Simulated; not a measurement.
# VClO: the cost of one run

Program: an electronic-structure code. Level of theory: DFT PBE, scalar-relativistic, plane waves, PAW. These are calculated values, not measurements.

The runs add the D3(BJ) dispersion term to the functional named. Spin polarisation is switched off on purpose; where the compound carries moments, volume, stiffness and gap are then not the real material's.

## Step 1: The system as given

Symmetry: Pmmn, No. 59, orthorhombic system. Conventional cell: a = 3.300 Å, b = 3.780 Å, c = 7.910 Å, α = 90.00°, β = 90.00°, γ = 90.00°. V (site symmetry mm2) is surrounded by 4 O at 1.97 to 2.08 Å and 2 Cl at 2.36 Å. Cl (site symmetry mm2) has 2 V at 2.36 Å as nearest neighbours. Around O (site symmetry mm2) lie 4 V at 1.97 to 2.08 Å.

As a file:

```cif
data_structure
_symmetry_space_group_name_H-M 'Pmmn:1'
_symmetry_Int_Tables_number 59
_cell_length_a 3.3000
_cell_length_b 3.7800
_cell_length_c 7.9100
_cell_angle_alpha 90.000
_cell_angle_beta 90.000
_cell_angle_gamma 90.000
_cell_volume 98.67
loop_
_atom_site_label
_atom_site_type_symbol
_atom_site_symmetry_multiplicity
_atom_site_Wyckoff_symbol
_atom_site_fract_x
_atom_site_fract_y
_atom_site_fract_z
_atom_site_occupancy
V1 V 2 b 0.00000 0.50000 0.11480 1
Cl1 Cl 2 a 0.50000 0.50000 0.32790 1
O1 O 2 a 0.50000 0.50000 0.95420 1
```

## Step 2: Relaxing cell and atoms

Contents of input.yaml:

```yaml
crystal:
  lattice:
    - [3.3, 0.0, 0.0]
    - [0.0, 3.78, 0.0]
    - [0.0, 0.0, 7.91]
  atoms:
    - { symbol: V, position: [0.0, 0.5, 0.1148] }
    - { symbol: V, position: [0.5, 0.0, 0.8852] }
    - { symbol: Cl, position: [0.5, 0.5, 0.3279] }
    - { symbol: Cl, position: [0.0, 0.0, 0.6721] }
    - { symbol: O, position: [0.5, 0.5, 0.9542] }
    - { symbol: O, position: [0.0, 0.0, 0.0458] }
basis:
  ecutwfc: 420
  ecutrho_ratio: 4
kpoints:
  mp_grid: { grid: [8, 8, 4] }
hamiltonian:
  xc: pbe
  dispersion: d3bj
scf:
  occupations: { method: gaussian, width: 0.05 }
output:
  forces: true
  stress: true
  eigenvalues: true
relax:
  f_tol: 0.01
  max_steps: 60
  cell: { stress_tol: 0.04 }
```

On the command line:

```bash
> dft run input.yaml --threads 2 --pin off --max-ram 5120MiB --backend cpu --events-out ev --progress --plain --runs-dir out
```

**Question.** How long does this run take on 2 threads of AMD EPYC 7R13 (Zen 3), shared host, and how much memory does it need?

About 59 s, with a peak of 0.56 GiB.
